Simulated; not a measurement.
# An Al vacancy in chalcopyrite CuAlS2, 63 atoms, charge −3, part 3 of 3

PAW. Earlier steps stand in the parts before.

**5. Single point with HSE06**

Contents of in.yaml:

```yaml
crystal:
  lattice:
    - [10.509416, -0.000016, -0.000020]
    - [-0.000016, 10.509416, -0.000020]
    - [-0.000020, -0.000020, 10.460495]
  atoms:
    - { symbol: Cu, position: [0.000985, 0.998781, 0.000574] }
    - { symbol: Cu, position: [0.003358, 0.502988, 0.001575] }
    - { symbol: Cu, position: [0.507817, 0.995657, 0.997774] }
    - { symbol: Cu, position: [0.496083, 0.504400, 0.999253] }
    - { symbol: Cu, position: [0.001061, 0.249522, 0.248952] }
    - { symbol: Cu, position: [0.003701, 0.748122, 0.250570] }
    - { symbol: Cu, position: [0.510898, 0.254347, 0.254560] }
    - { symbol: Cu, position: [0.502453, 0.750165, 0.250624] }
    - { symbol: Cu, position: [0.258856, 0.992417, 0.746047] }
    - { symbol: Cu, position: [0.254537, 0.505206, 0.750520] }
    - { symbol: Cu, position: [0.745615, 0.996029, 0.757015] }
    - { symbol: Cu, position: [0.749818, 0.497649, 0.752399] }
    - { symbol: Cu, position: [0.253152, 0.252068, 0.498892] }
    - { symbol: Cu, position: [0.253410, 0.751795, 0.505101] }
    - { symbol: Cu, position: [0.745371, 0.254373, 0.494492] }
    - { symbol: Cu, position: [0.748087, 0.750233, 0.498479] }
    - { symbol: Al, position: [0.001407, 0.000262, 0.500633] }
    - { symbol: Al, position: [0.994264, 0.499004, 0.498362] }
    - { symbol: Al, position: [0.493907, 0.993942, 0.504482] }
    - { symbol: Al, position: [0.253788, 0.998245, 0.248848] }
    - { symbol: Al, position: [0.254409, 0.500560, 0.254352] }
    - { symbol: Al, position: [0.751876, 0.999498, 0.248463] }
    - { symbol: Al, position: [0.742928, 0.491809, 0.253850] }
    - { symbol: Al, position: [0.253805, 0.250838, 0.999081] }
    - { symbol: Al, position: [0.257399, 0.741429, 0.990848] }
    - { symbol: Al, position: [0.751816, 0.248215, 0.999440] }
    - { symbol: Al, position: [0.741836, 0.758062, 0.993258] }
    - { symbol: Al, position: [0.002804, 0.249127, 0.749043] }
    - { symbol: Al, position: [0.996589, 0.751245, 0.751300] }
    - { symbol: Al, position: [0.500338, 0.252212, 0.747897] }
    - { symbol: Al, position: [0.438093, 0.591609, 0.592258] }
    - { symbol: S, position: [0.128462, 0.124188, 0.123768] }
    - { symbol: S, position: [0.131054, 0.624483, 0.126027] }
    - { symbol: S, position: [0.627798, 0.124333, 0.124458] }
    - { symbol: S, position: [0.627895, 0.624142, 0.124122] }
    - { symbol: S, position: [0.128281, 0.123434, 0.625225] }
    - { symbol: S, position: [0.118503, 0.624009, 0.623966] }
    - { symbol: S, position: [0.622574, 0.123992, 0.623586] }
    - { symbol: S, position: [0.635405, 0.630028, 0.632393] }
    - { symbol: S, position: [0.375945, 0.373042, 0.127804] }
    - { symbol: S, position: [0.373950, 0.872643, 0.121717] }
    - { symbol: S, position: [0.875348, 0.375109, 0.122819] }
    - { symbol: S, position: [0.875446, 0.872030, 0.125550] }
    - { symbol: S, position: [0.377788, 0.124290, 0.372463] }
    - { symbol: S, position: [0.377514, 0.624870, 0.378166] }
    - { symbol: S, position: [0.875897, 0.123681, 0.375444] }
    - { symbol: S, position: [0.874302, 0.622605, 0.370790] }
    - { symbol: S, position: [0.124246, 0.376096, 0.375205] }
    - { symbol: S, position: [0.125645, 0.876610, 0.374684] }
    - { symbol: S, position: [0.619850, 0.384340, 0.381556] }
    - { symbol: S, position: [0.625585, 0.878271, 0.373964] }
    - { symbol: S, position: [0.125759, 0.374162, 0.875056] }
    - { symbol: S, position: [0.126525, 0.872222, 0.874275] }
    - { symbol: S, position: [0.624565, 0.372513, 0.877410] }
    - { symbol: S, position: [0.617988, 0.866744, 0.868393] }
    - { symbol: S, position: [0.377179, 0.378046, 0.622827] }
    - { symbol: S, position: [0.385843, 0.863982, 0.629470] }
    - { symbol: S, position: [0.875927, 0.370739, 0.625177] }
    - { symbol: S, position: [0.875514, 0.876503, 0.623680] }
    - { symbol: S, position: [0.376933, 0.124778, 0.874374] }
    - { symbol: S, position: [0.383552, 0.629707, 0.866352] }
    - { symbol: S, position: [0.876880, 0.124875, 0.872867] }
    - { symbol: S, position: [0.875210, 0.626469, 0.877580] }
  symmetry: { detect: false }
kpoints:
  mp_grid: { grid: [1, 1, 1], shift: [0.25, 0.25, 0.25] }
hamiltonian:
  xc: hse06
total_charge: -3
scf:
  occupations: { method: fermi_dirac, width: 0.01 }
output:
  forces: true
  eigenvalues: true
  populations: true
  charged_corrections: { epsilon: 7 }
  eigenstates: { kpoints: [[0.25, 0.25, 0.25]], e_range: [-6.0, 6.0], localisation: true }
```

On the command line:

```bash
$ dft run in.yaml --threads 8 --pin off --max-ram 118750MiB --runs-dir r --events-out ev --progress --plain --backend cuda --devices 0, --max-vram 170GiB
```

Only the run's report was kept, not its log:

| item | value |
| --- | --- |
| plane waves | 22639 |
| k points | 1 |
| bands | 335 |
| electrons | 544 |
| SCF iterations | 26 |
| outer exchange loops | 3 |
| free energy (eV) | -142969.6922 |
| E at zero smearing (eV) | -142969.6922 |
| Fermi energy (eV) | 8.144 |
| largest force (eV/Å) | 0.591 on atom 39 |
| monopole term (eV) | 2.503 |

Run time: 18 s. Hardware: 1 × NVIDIA GB200 with 8 threads of Arm Neoverse-V2, shared host; peak host memory 3.7 GiB.

At the single k point (¼, ¼, ¼) the filled levels end at 6.908 eV and the empty ones begin at 9.379 eV, a spacing of 2.47 eV.

Frontier states and how far they spread:

| level (eV) | spin | filling | atoms sharing it | main element | its share | largest atom |
| --- | --- | --- | --- | --- | --- | --- |
| -0.50 | both | 2.00 | 26.4 | S | 0.48 | – |
| -0.36 | both | 2.00 | 19.8 | S | 0.49 | – |
| -0.25 | both | 2.00 | 13.8 | S | 0.53 | S55 (0.18) |
| -0.23 | both | 2.00 | 23.4 | S | 0.52 | – |
| 0.00 | both | 2.00 | 6.3 | S | 0.65 | S39 (0.37) |
| 2.47 | both | 0.00 | 12.1 | Al | 0.40 | Al31 (0.25) |

**6. Summary of results**

This closing draws on all 3 parts.

| level | time | top filled to lowest empty (eV) |
| --- | --- | --- |
| PBEsol, relaxation | 4.5 s (GPU) | 2.17 |
| HSE06 | 18 s (GPU) | 3.28 |
| HSE06, at the band's top | 18 s (GPU) | 2.47 |

| quantity | value |
| --- | --- |
| relaxation | 6 recorded steps, 0.97 eV gained |
| largest shift | 0.18 Å (Al21) |
| barrier forwards, backwards | 1.05, 1.05 eV |
| jump | Al by 3.47 Å |
| band iterations | 11 |
| top less start by HSE06 | 1.28 eV |

**What this shows.** Relaxation gains 0.97 eV, with shifts up to 0.18 Å (Al21). The PBEsol barrier is 1.05 eV forwards and 1.05 eV back, about 41 times kT at 300 K, without charge corrections. The cell's size and k points aren't converged for it. The top is a first-order saddle. On the same two geometries HSE06 gives 1.28 eV. At the same k points, PBEsol gives a spacing 1.11 eV smaller than the 3.28 eV of HSE06. In a defect cell this spacing can involve defect levels, so it need not be the gap.
